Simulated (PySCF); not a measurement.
# C3H5BN2Si: core binding energies at several levels of theory, part 3 of 4

PySCF 2.14.0. Atoms count from 0.

### 6 X-ray photoelectron lines: HF, X2C

Job settings and geometry (Å):

```
{"job": {"kind": "xps", "xc": "HF"}, "charge": 0, "multiplicity": 1}
N      1.207724     0.378632    -3.017028
C      1.081460     0.163791    -1.883715
B      0.883826    -0.140219    -0.384534
C      1.962352     0.375116     0.589872
N      2.754117     0.756795     1.347242
C     -0.373726    -0.846478     0.127592
Si    -1.677348     0.509941     0.511616
H     -0.848626    -1.500735    -0.619130
H     -0.223114    -1.370850     1.083657
H     -1.997608     1.264332    -0.733248
H     -1.140533     1.440578     1.544566
H     -2.897321    -0.177351     1.024624
```

Method: delta-SCF UKS HF, pcX-2 on the ionised atom, pcseg-1 elsewhere, spin-free X2C.

Standard output:

```text
ground state, core basis on atom 0 (N), 158 functions
  cycle   1  E = -539.49005543  |g| = 6.69e-01
  cycle   2  E = -539.55999173  |g| = 6.20e-01
  cycle   3  E = -539.64322087  |g| = 9.12e-02
  cycle   4  E = -539.64673372  |g| = 2.22e-02
  cycle   5  E = -539.64698524  |g| = 7.25e-03
  cycle   6  E = -539.64702453  |g| = 3.64e-03
  cycle   7  E = -539.64703684  |g| = 1.90e-03
  cycle   8  E = -539.64704105  |g| = 1.04e-03
  cycle   9  E = -539.64704265  |g| = 4.58e-04
  E(ground) = -539.64704265 Eh
hole in N 1s of atom 0
  cycle   1  E = -524.02598373  |g| = 1.82e+00
  cycle   2  E = -524.27768209  |g| = 1.24e+00
  cycle   3  E = -524.70580753  |g| = 2.27e-01
  cycle   4  E = -524.72539086  |g| = 6.43e-02
  cycle   5  E = -524.72791353  |g| = 3.27e-02
  cycle   6  E = -524.72922494  |g| = 2.62e-02
  cycle   7  E = -524.73162678  |g| = 2.12e-02
  cycle   8  E = -524.73485853  |g| = 1.45e-02
  cycle   9  E = -524.73586726  |g| = 5.98e-03
  cycle  10  E = -524.73588609  |g| = 2.63e-03
  cycle  11  E = -524.73590224  |g| = 1.19e-03
  cycle  12  E = -524.73590650  |g| = 8.68e-04
  cycle  13  E = -524.73591065  |g| = 4.52e-04
  E(ion) = -524.73591065 Eh   <S^2> = 1.0384   hole on atom = 1.000   binding energy = 405.753 eV
ground state, core basis on atom 1 (C), 158 functions
  cycle   1  E = -539.63839926  |g| = 3.18e-02
  cycle   2  E = -539.63846525  |g| = 1.89e-02
  cycle   3  E = -539.63853402  |g| = 6.47e-03
  cycle   4  E = -539.63854278  |g| = 7.95e-04
  cycle   5  E = -539.63854290  |g| = 3.22e-04
  E(ground) = -539.63854290 Eh
hole in C 1s of atom 1
  cycle   1  E = -528.35162177  |g| = 1.49e+00
  cycle   2  E = -528.55883737  |g| = 9.61e-01
  cycle   3  E = -528.84102250  |g| = 3.14e-01
  cycle   4  E = -528.87892693  |g| = 6.01e-02
  cycle   5  E = -528.88157054  |g| = 3.16e-02
  cycle   6  E = -528.88295952  |g| = 2.87e-02
  cycle   7  E = -528.88522971  |g| = 2.80e-02
  cycle   8  E = -528.88765605  |g| = 2.77e-02
  cycle   9  E = -528.89969515  |g| = 1.96e-02
  cycle  10  E = -528.89981944  |g| = 4.26e-03
  cycle  11  E = -528.89982440  |g| = 4.61e-03
  cycle  12  E = -528.89975177  |g| = 5.37e-03
  cycle  13  E = -528.89988922  |g| = 1.55e-03
  cycle  14  E = -528.89989816  |g| = 5.32e-04
  cycle  15  E = -528.89989906  |g| = 3.64e-04
  E(ion) = -528.89989906 Eh   <S^2> = 1.3391   hole on atom = 1.000   binding energy = 292.213 eV
ground state, core basis on atom 2 (B), 158 functions
  cycle   1  E = -539.62716754  |g| = 2.51e-02
  cycle   2  E = -539.62725985  |g| = 5.21e-03
  cycle   3  E = -539.62726601  |g| = 3.33e-03
  cycle   4  E = -539.62726854  |g| = 9.94e-04
  cycle   5  E = -539.62726883  |g| = 2.54e-04
  E(ground) = -539.62726883 Eh
hole in B 1s of atom 2
  cycle   1  E = -531.91711621  |g| = 1.16e+00
  cycle   2  E = -532.08199267  |g| = 7.12e-01
  cycle   3  E = -532.28827741  |g| = 2.76e-01
  cycle   4  E = -532.32079919  |g| = 7.10e-02
  cycle   5  E = -532.32330762  |g| = 1.68e-02
  cycle   6  E = -532.32377455  |g| = 9.47e-03
  cycle   7  E = -532.32404537  |g| = 6.42e-03
  cycle   8  E = -532.32422648  |g| = 4.98e-03
  cycle   9  E = -532.32438913  |g| = 4.30e-03
  cycle  10  E = -532.32455877  |g| = 3.72e-03
[... 30 cycles left out ...]
  cycle  41  E = -532.32349706  |g| = 7.22e-03
  cycle  42  E = -532.32414765  |g| = 7.87e-03
  cycle  43  E = -532.32444889  |g| = 6.93e-03
  cycle  44  E = -532.32545307  |g| = 1.02e-02
  cycle  45  E = -532.32402229  |g| = 1.14e-02
  cycle  46  E = -532.32443176  |g| = 1.03e-02
  cycle  47  E = -532.32428790  |g| = 9.44e-03
  cycle  48  E = -532.32426917  |g| = 8.43e-03
  cycle  49  E = -532.32401623  |g| = 8.93e-03
  cycle  50  E = -532.32346276  |g| = 6.53e-03
hole again with damping 0.5
  cycle   1  E = -531.91711621  |g| = 1.16e+00
  cycle   2  E = -532.08199267  |g| = 7.12e-01
  cycle   3  E = -532.31694511  |g| = 1.17e-01
  cycle   4  E = -532.32200377  |g| = 3.96e-02
  cycle   5  E = -532.32275579  |g| = 2.63e-02
  cycle   6  E = -532.32347171  |g| = 1.42e-02
  cycle   7  E = -532.32382606  |g| = 9.20e-03
  cycle   8  E = -532.32406368  |g| = 6.76e-03
  cycle   9  E = -532.32420830  |g| = 5.23e-03
  cycle  10  E = -532.32437353  |g| = 4.31e-03
[... 60 cycles left out ...]
  cycle  71  E = -532.32539911  |g| = 1.31e-02
  cycle  72  E = -532.32525891  |g| = 1.29e-02
  cycle  73  E = -532.32545826  |g| = 1.33e-02
  cycle  74  E = -532.32355053  |g| = 3.65e-03
  cycle  75  E = -532.32350092  |g| = 4.21e-03
  cycle  76  E = -532.32340089  |g| = 4.74e-03
  cycle  77  E = -532.32375296  |g| = 3.75e-03
  cycle  78  E = -532.32397175  |g| = 3.26e-03
  cycle  79  E = -532.32419240  |g| = 3.53e-03
  cycle  80  E = -532.32397574  |g| = 3.37e-03
hole again, all orbitals by overlap
  cycle   1  E = -531.91711621  |g| = 1.16e+00
  cycle   2  E = -532.08199267  |g| = 7.12e-01
  cycle   3  E = -532.31694511  |g| = 1.17e-01
  cycle   4  E = -532.32200377  |g| = 3.96e-02
  cycle   5  E = -532.32275579  |g| = 2.63e-02
  cycle   6  E = -532.32347171  |g| = 1.42e-02
  cycle   7  E = -532.32382606  |g| = 9.20e-03
  cycle   8  E = -532.32406368  |g| = 6.76e-03
  cycle   9  E = -532.32420830  |g| = 5.23e-03
  cycle  10  E = -532.32437353  |g| = 4.31e-03
[... 60 cycles left out ...]
  cycle  71  E = -532.32539911  |g| = 1.31e-02
  cycle  72  E = -532.32525891  |g| = 1.29e-02
  cycle  73  E = -532.32545826  |g| = 1.33e-02
  cycle  74  E = -532.32355053  |g| = 3.65e-03
  cycle  75  E = -532.32350092  |g| = 4.21e-03
  cycle  76  E = -532.32340089  |g| = 4.74e-03
  cycle  77  E = -532.32375296  |g| = 3.75e-03
  cycle  78  E = -532.32397175  |g| = 3.26e-03
  cycle  79  E = -532.32419240  |g| = 3.53e-03
  cycle  80  E = -532.32397574  |g| = 3.37e-03
  E(ion) = -532.32397574 Eh   <S^2> = 0.8250   hole on atom = 1.000   binding energy = 198.733 eV
ground state, core basis on atom 5 (C), 158 functions
  cycle   1  E = -539.63418148  |g| = 2.59e-02
  cycle   2  E = -539.63424855  |g| = 3.76e-03
  cycle   3  E = -539.63425149  |g| = 2.15e-03
  cycle   4  E = -539.63425252  |g| = 6.24e-04
  cycle   5  E = -539.63425262  |g| = 2.05e-04
  E(ground) = -539.63425262 Eh
hole in C 1s of atom 5
  cycle   1  E = -528.37767312  |g| = 1.50e+00
  cycle   2  E = -528.72886463  |g| = 7.91e-01
  cycle   3  E = -528.93916013  |g| = 1.19e-01
  cycle   4  E = -528.94404876  |g| = 5.77e-02
  cycle   5  E = -528.94559073  |g| = 1.63e-02
  cycle   6  E = -528.94600648  |g| = 8.38e-03
  cycle   7  E = -528.94617595  |g| = 2.47e-03
  cycle   8  E = -528.94618866  |g| = 9.31e-04
  cycle   9  E = -528.94619060  |g| = 5.94e-04
  cycle  10  E = -528.94619184  |g| = 5.22e-04
  cycle  11  E = -528.94619290  |g| = 4.96e-04
  E(ion) = -528.94619290 Eh   <S^2> = 0.7817   hole on atom = 1.000   binding energy = 290.837 eV
ground state, core basis on atom 6 (Si), 169 functions
  cycle   1  E = -539.70052533  |g| = 7.22e-02
  cycle   2  E = -539.70069796  |g| = 7.26e-03
  cycle   3  E = -539.70070790  |g| = 2.45e-03
  cycle   4  E = -539.70070961  |g| = 6.20e-04
  cycle   5  E = -539.70070979  |g| = 1.70e-04
  E(ground) = -539.70070979 Eh
hole in Si 1s of atom 6
  cycle   1  E = -470.72409992  |g| = 4.32e+00
  cycle   2  E = -471.67600763  |g| = 1.01e+00
  cycle   3  E = -471.77514716  |g| = 8.74e-02
  cycle   4  E = -471.77717895  |g| = 3.49e-02
  cycle   5  E = -471.77767492  |g| = 1.18e-02
  cycle   6  E = -471.77776672  |g| = 4.29e-03
  cycle   7  E = -471.77779547  |g| = 2.10e-03
  cycle   8  E = -471.77780704  |g| = 1.11e-03
  cycle   9  E = -471.77781082  |g| = 4.66e-04
  E(ion) = -471.77781082 Eh   <S^2> = 0.7550   hole on atom = 1.000   binding energy = 1848.276 eV
hole in Si 2p of atom 6
  cycle   1  E = -535.43597466  |g| = 1.20e+00
  cycle   2  E = -535.72743409  |g| = 4.00e-01
  cycle   3  E = -535.75695199  |g| = 3.95e-02
  cycle   4  E = -535.75755974  |g| = 3.08e-02
  cycle   5  E = -535.75801892  |g| = 8.78e-03
  cycle   6  E = -535.75812773  |g| = 4.72e-03
  cycle   7  E = -535.75818264  |g| = 2.22e-03
  cycle   8  E = -535.75819716  |g| = 9.76e-04
  cycle   9  E = -535.75819957  |g| = 3.73e-04
  E(ion) = -535.75819957 Eh   <S^2> = 0.7625   hole on atom = 1.002   binding energy = 107.281 eV
  2p3/2 = 107.078 eV   2p1/2 = 107.672 eV
```

Wall time 72 s (1 thread of AMD EPYC 7R43, shared host); peak memory 0.62 GiB.

Diagnosis: The run did not converge. Numbers from the part that failed are no properties of the molecule.

### 7 Core holes by ΔSCF: SCAN, X2C

The job, as its differences from that of step 6:

```diff
@@ -1,2 +1,2 @@
-{"job": {"kind": "xps", "xc": "HF"}, "charge": 0, "multiplicity": 1}
+{"job": {"kind": "xps", "basis": "pcX-1"}, "charge": 0, "multiplicity": 1}
 N      1.207724     0.378632    -3.017028
```

Method: delta-SCF UKS SCAN, pcX-1 on the ionised atom, pcseg-1 elsewhere, spin-free X2C.

Standard output:

```text
ground state, core basis on atom 0 (N), 137 functions
  cycle   1  E = -541.56151345  |g| = 5.02e-01
  cycle   2  E = -541.31363715  |g| = 1.13e+00
  cycle   3  E = -541.59662199  |g| = 3.55e-01
  cycle   4  E = -541.62671875  |g| = 5.51e-02
  cycle   5  E = -541.62750476  |g| = 2.07e-02
  cycle   6  E = -541.62761633  |g| = 8.61e-03
  cycle   7  E = -541.62762204  |g| = 6.66e-03
  cycle   8  E = -541.62763284  |g| = 6.34e-04
  cycle   9  E = -541.62763111  |g| = 1.45e-04
  E(ground) = -541.66781869 Eh
hole in N 1s of atom 0
  cycle   1  E = -526.01095946  |g| = 1.84e+00
  cycle   2  E = -521.55362432  |g| = 2.72e+00
  cycle   3  E = -526.03878411  |g| = 9.72e-01
  cycle   4  E = -526.32828503  |g| = 9.16e-01
  cycle   5  E = -526.57930567  |g| = 5.04e-01
  cycle   6  E = -526.66972110  |g| = 2.95e-01
  cycle   7  E = -526.71175751  |g| = 4.48e-02
  cycle   8  E = -526.71282575  |g| = 1.94e-02
  cycle   9  E = -526.71306147  |g| = 1.10e-02
  cycle  10  E = -526.71316645  |g| = 5.57e-03
  cycle  11  E = -526.71321349  |g| = 3.30e-03
  cycle  12  E = -526.71322631  |g| = 1.37e-03
  cycle  13  E = -526.71322655  |g| = 3.76e-04
  E(ion) = -526.75349382 Eh   <S^2> = 0.8216   hole on atom = 1.000   binding energy = 405.839 eV
ground state, core basis on atom 1 (C), 137 functions
  cycle   1  E = -541.62388016  |g| = 7.57e-02
  cycle   2  E = -541.61256031  |g| = 2.32e-01
  cycle   3  E = -541.62501654  |g| = 1.78e-02
  cycle   4  E = -541.62506231  |g| = 1.30e-02
  cycle   5  E = -541.62509749  |g| = 4.76e-03
  cycle   6  E = -541.62510165  |g| = 5.33e-04
  cycle   7  E = -541.62510134  |g| = 2.05e-04
  E(ground) = -541.66886269 Eh
hole in C 1s of atom 1
  cycle   1  E = -530.33652120  |g| = 1.50e+00
  cycle   2  E = -524.40651569  |g| = 2.66e+00
  cycle   3  E = -525.92066652  |g| = 1.84e+00
  cycle   4  E = -530.57887126  |g| = 8.24e-01
  cycle   5  E = -530.76428548  |g| = 4.42e-01
  cycle   6  E = -530.84649894  |g| = 2.53e-01
  cycle   7  E = -530.87227580  |g| = 1.13e-01
  cycle   8  E = -530.87718303  |g| = 5.63e-02
  cycle   9  E = -530.87919959  |g| = 1.66e-02
  cycle  10  E = -530.87943109  |g| = 6.13e-03
  cycle  11  E = -530.87950096  |g| = 4.15e-03
  cycle  12  E = -530.87957027  |g| = 2.26e-03
  cycle  13  E = -530.87958760  |g| = 8.11e-04
  cycle  14  E = -530.87958933  |g| = 2.73e-04
  E(ion) = -530.92120331 Eh   <S^2> = 0.8264   hole on atom = 1.000   binding energy = 292.459 eV
ground state, core basis on atom 2 (B), 137 functions
  cycle   1  E = -541.62292828  |g| = 5.17e-02
  cycle   2  E = -541.61844322  |g| = 1.47e-01
  cycle   3  E = -541.62337077  |g| = 1.94e-02
  cycle   4  E = -541.62345064  |g| = 9.30e-03
  cycle   5  E = -541.62346408  |g| = 6.12e-03
  cycle   6  E = -541.62347362  |g| = 6.99e-04
  cycle   7  E = -541.62347529  |g| = 1.90e-04
  E(ground) = -541.66631818 Eh
hole in B 1s of atom 2
  cycle   1  E = -533.92857788  |g| = 1.18e+00
  cycle   2  E = -531.33465560  |g| = 2.28e+00
  cycle   3  E = -534.02315977  |g| = 7.83e-01
  cycle   4  E = -534.15803436  |g| = 6.09e-01
  cycle   5  E = -534.22835138  |g| = 3.54e-01
  cycle   6  E = -534.34441380  |g| = 6.87e-02
  cycle   7  E = -534.34643785  |g| = 5.21e-02
  cycle   8  E = -534.34822783  |g| = 1.13e-02
  cycle   9  E = -534.34837918  |g| = 7.42e-03
  cycle  10  E = -534.34844827  |g| = 5.87e-03
  cycle  11  E = -534.34847222  |g| = 5.81e-03
  cycle  12  E = -534.34851019  |g| = 2.42e-03
  cycle  13  E = -534.34851957  |g| = 6.26e-04
  cycle  14  E = -534.34852126  |g| = 3.79e-04
  E(ion) = -534.39254102 Eh   <S^2> = 0.8319   hole on atom = 1.000   binding energy = 197.930 eV
ground state, core basis on atom 5 (C), 137 functions
  cycle   1  E = -541.62529177  |g| = 3.18e-02
  cycle   2  E = -541.62501804  |g| = 4.25e-02
  cycle   3  E = -541.62547925  |g| = 7.08e-03
  cycle   4  E = -541.62546297  |g| = 1.17e-02
  cycle   5  E = -541.62549400  |g| = 8.16e-04
  cycle   6  E = -541.62549494  |g| = 3.10e-04
  E(ground) = -541.66754775 Eh
hole in C 1s of atom 5
  cycle   1  E = -530.35214148  |g| = 1.51e+00
  cycle   2  E = -529.48892667  |g| = 1.88e+00
  cycle   3  E = -530.64629220  |g| = 7.68e-01
  cycle   4  E = -530.67217456  |g| = 7.34e-01
  cycle   5  E = -530.92839144  |g| = 7.14e-02
  cycle   6  E = -530.93069721  |g| = 2.51e-02
  cycle   7  E = -530.93103631  |g| = 4.93e-03
  cycle   8  E = -530.93105185  |g| = 1.98e-03
  cycle   9  E = -530.93105187  |g| = 2.53e-03
  cycle  10  E = -530.93105499  |g| = 7.05e-04
  cycle  11  E = -530.93105518  |g| = 1.72e-04
  E(ion) = -530.97129056 Eh   <S^2> = 0.7665   hole on atom = 1.000   binding energy = 291.060 eV
ground state, core basis on atom 6 (Si), 149 functions
  cycle   1  E = -541.72213695  |g| = 1.83e-01
  cycle   2  E = -541.72168595  |g| = 6.03e-02
  cycle   3  E = -541.72041021  |g| = 9.01e-02
  cycle   4  E = -541.72216320  |g| = 4.14e-02
  cycle   5  E = -541.72255663  |g| = 5.86e-03
  cycle   6  E = -541.72256202  |g| = 1.09e-03
  cycle   7  E = -541.72256310  |g| = 4.68e-04
  E(ground) = -541.72251569 Eh
hole in Si 1s of atom 6
  cycle   1  E = -472.76001867  |g| = 4.35e+00
  cycle   2  E = -473.00171605  |g| = 2.04e+00
  cycle   3  E = -473.44709778  |g| = 8.27e-01
  cycle   4  E = -473.49085538  |g| = 8.17e-01
  cycle   5  E = -473.78968136  |g| = 2.42e-01
  cycle   6  E = -473.82080723  |g| = 3.78e-02
  cycle   7  E = -473.82130258  |g| = 2.37e-02
  cycle   8  E = -473.82162994  |g| = 3.36e-03
  cycle   9  E = -473.82163341  |g| = 1.86e-03
  cycle  10  E = -473.82163443  |g| = 1.76e-03
  cycle  11  E = -473.82163667  |g| = 1.42e-04
  E(ion) = -473.82991245 Eh   <S^2> = 0.7524   hole on atom = 1.000   binding energy = 1847.452 eV
hole in Si 2p of atom 6
  cycle   1  E = -537.41538034  |g| = 1.23e+00
  cycle   2  E = -537.34543663  |g| = 1.03e+00
  cycle   3  E = -537.65448135  |g| = 4.18e-01
  cycle   4  E = -537.68989181  |g| = 3.29e-01
  cycle   5  E = -537.73969887  |g| = 6.14e-02
  cycle   6  E = -537.74170258  |g| = 1.83e-02
  cycle   7  E = -537.74189134  |g| = 4.23e-03
  cycle   8  E = -537.74190048  |g| = 1.24e-03
  cycle   9  E = -537.74190073  |g| = 1.29e-03
  cycle  10  E = -537.74190105  |g| = 4.47e-04
  E(ion) = -537.75334794 Eh   <S^2> = 0.7524   hole on atom = 1.002   binding energy = 108.007 eV
  2p3/2 = 107.774 eV   2p1/2 = 108.395 eV
```

Wall time 29 s (1 thread of AMD EPYC 7R43, shared host); peak memory 0.54 GiB.

Binding energies by hole, beside the orbital energy of the ground state; the difference holds orbital relaxation and, for a density functional, its self-interaction error:

```tsv
hole	stands for	environment	ΔSCF (eV; 2p as the shell's mean)	−ε (eV)	⟨S²⟩
N1s on N0	N0, N4	nitrile nitrogen	405.84	386.7	0.822
C1s on C1	C1, C3	nitrile carbon	292.46	274.8	0.826
B1s on B2	B2	boron bonded to 3 C	197.93	182.4	0.832
C1s on C5	C5	sp3 CH2 bonded to B and Si	291.06	274.4	0.766
Si1s on Si6	Si6	silicon bonded to C, 3 H	1847.45	1794.4	0.752
Si2p on Si6	Si6	silicon bonded to C, 3 H	107.98	97.3	0.752
```

Each hole run stands for the others of its class of like atoms.

With the spin-orbit splitting: Si6 2p3/2 107.77, 2p1/2 108.39 eV. The table gives each 2p level as the mean over the whole 2p shell (two parts 2p3/2, one part 2p1/2), which differs a little from the single hole in the log.

(Continued in part 4 of 4.)
